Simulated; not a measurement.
# TiHg: a relaxation

Aim: a sound relaxation of TiHg. The structure is shown as the input types it.

Method: Kohn-Sham DFT, with the functional, basis and potentials that each input names.

### Step 1. The system as given

The structure is tetragonal, space group P4/mmm (No. 123). Conventional cell: a = 3.009 Å, b = 3.009 Å, c = 4.041 Å, α = 90.00°, β = 90.00°, γ = 90.00°. Ti (site symmetry 4/mmm) has 8 Hg at 2.93 Å and 4 Ti at 3.01 Å as nearest neighbours. Hg (site symmetry 4/mmm) has 8 Ti at 2.93 Å and 4 Hg at 3.01 Å as nearest neighbours.

Coordinates:

```cif
data_structure
_symmetry_space_group_name_H-M 'P4/mmm'
_symmetry_Int_Tables_number 123
_cell_length_a 3.0090
_cell_length_b 3.0090
_cell_length_c 4.0410
_cell_angle_alpha 90.000
_cell_angle_beta 90.000
_cell_angle_gamma 90.000
_cell_volume 36.59
loop_
_atom_site_label
_atom_site_type_symbol
_atom_site_symmetry_multiplicity
_atom_site_Wyckoff_symbol
_atom_site_fract_x
_atom_site_fract_y
_atom_site_fract_z
_atom_site_occupancy
Ti1 Ti 1 d 0.50000 0.50000 0.50000 1
Hg1 Hg 1 a 0.00000 0.00000 0.00000 1
```

### Step 2. The run

The input, input.yaml:

```yaml
crystal:
  lattice:
    - [3.009, 0.0, 0.0]
    - [0.0, 3.009, 0.0]
    - [0.0, 0.0, 4.041]
  atoms:
    - { symbol: Ti, position: [0.5, 0.5, 0.5] }
    - { symbol: Hg, position: [0.0, 0.0, 0.0] }
kpoints:
  mp_grid: { grid: [14, 14, 10] }
scf:
  occupations: { method: fermi_dirac, width: 0.08 }
  max_iter: 75
hamiltonian:
  xc: lda
  pseudopotentials: { kind: nc }
relax:
  f_tol: 0.002
  max_steps: 80
  cell: {}
output:
  forces: true
  stress: true
magnetization:
  spin_polarized: true
  spin_orbit: true
```

On the command line:

```bash
$ dft run input.yaml --threads 1 --pin off --max-ram 3072MiB --backend cpu --events-out ev --progress --plain --runs-dir out
```

**Question.** How will this run end, and is anything wrong with its input?

The run ended at the input check. The line that matters: «2 input errors — fix all and re-run 1. inconsistent input (magnetization.spin_orbit, magnetization.noncollinear): true requires noncollinear: true — spin–orbit coupling acts on 2-spinor wavefunctions; set both flags»

Look at the input: magnetization.spin_orbit is true. Spin-orbit coupling needs two-component spinors and fully relativistic potentials, and the input doesn't provide both.

Remedy: delete magnetization.spin_orbit (the default then holds).

Cost: the run behind this (2 atoms in its input) lasted 0.03 s of wall time on one thread of Arm Neoverse V1. The host was shared, so the time is rough. The program was a development build.
